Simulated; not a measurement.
# ThGe3 (TiAl3 type): a single-point run

Wanted: a converged single-point run for ThGe3 (TiAl3 type), and a check of what comes out. The structure is shown as the input types it.

Program: an electronic-structure code. Level of theory: DFT PBE, scalar-relativistic, plane waves, PAW. These are calculated values, not measurements.

### 1 The structure to begin with

The structure is tetragonal, space group I4/mmm (No. 139). The conventional cell has a = 4.245 Å, b = 4.245 Å, c = 9.748 Å, α = 90.00°, β = 90.00°, γ = 90.00°. Th (site symmetry 4/mmm) is surrounded by 12 Ge at 3.00 to 3.23 Å. Around Ge (site symmetry 4/mmm) lie 4 Th at 3.00 Å and 8 Ge at 3.23 Å. Ge (site symmetry -4m2) is surrounded by 8 Ge at 3.00 to 3.23 Å and 4 Th at 3.23 Å.

As a file:

```
Th Ge
1.0
    -2.12261    2.12261    4.87392
     2.12261   -2.12261    4.87392
     2.12261    2.12261   -4.87392
Th Ge
1 3
Direct
  0.00000 0.00000 0.00000
  0.50000 0.50000 0.00000
  0.75000 0.25000 0.50000
  0.25000 0.75000 0.50000
```

### 2 The run

Contents of input.yaml:

```yaml
crystal:
  lattice:
    - [-2.1226124672, 2.1226124672, 4.8739227245]
    - [2.1226124672, -2.1226124672, 4.8739227245]
    - [2.1226124672, 2.1226124672, -4.8739227245]
  atoms:
    - { symbol: Th, position: [0.0, 0.0, 0.0] }
    - { symbol: Ge, position: [0.5, 0.5, 0.0] }
    - { symbol: Ge, position: [0.75, 0.25, 0.5] }
    - { symbol: Ge, position: [0.25, 0.75, 0.5] }
basis:
  ecutwfc: "20 eV"
  ecutrho_ratio: 4
kpoints:
  mp_grid: { grid: [12, 12, 12] }
hamiltonian:
  xc: pbe
scf:
  occupations: { method: gaussian, width: 0.05 }
  max_iter: 60
output:
  forces: true
  stress: true
```

Command:

```console
$ dft run input.yaml --threads 2 --pin off --max-ram 3072MiB --backend cpu --events-out ev --progress --plain --runs-dir out
```

Q: Will this input give a usable result? If not, why, and what should change?

The program refused the input before any cycle. It says: «inconsistent input (basis.ecutwfc, kpoints): the smallest per-k basis holds n_pw = 12 plane waves (k-point 47, counted from 0 among those solved) but the deck needs at least 28 band(s) per channel ...»

Look at the input: basis.ecutwfc is 20 eV. With so few plane waves the basis is incomplete by a wide margin. At this value the smallest basis holds 12 plane waves, fewer than the 28 bands to be solved.

What to do: set basis.ecutwfc to 420.

Cost: the run behind this (4 atoms in its input) lasted 0.06 s of wall time on 2 threads of Arm Neoverse V1, with a peak memory of 0.081 GiB. The host was shared, so the time is rough. The program was a development build.
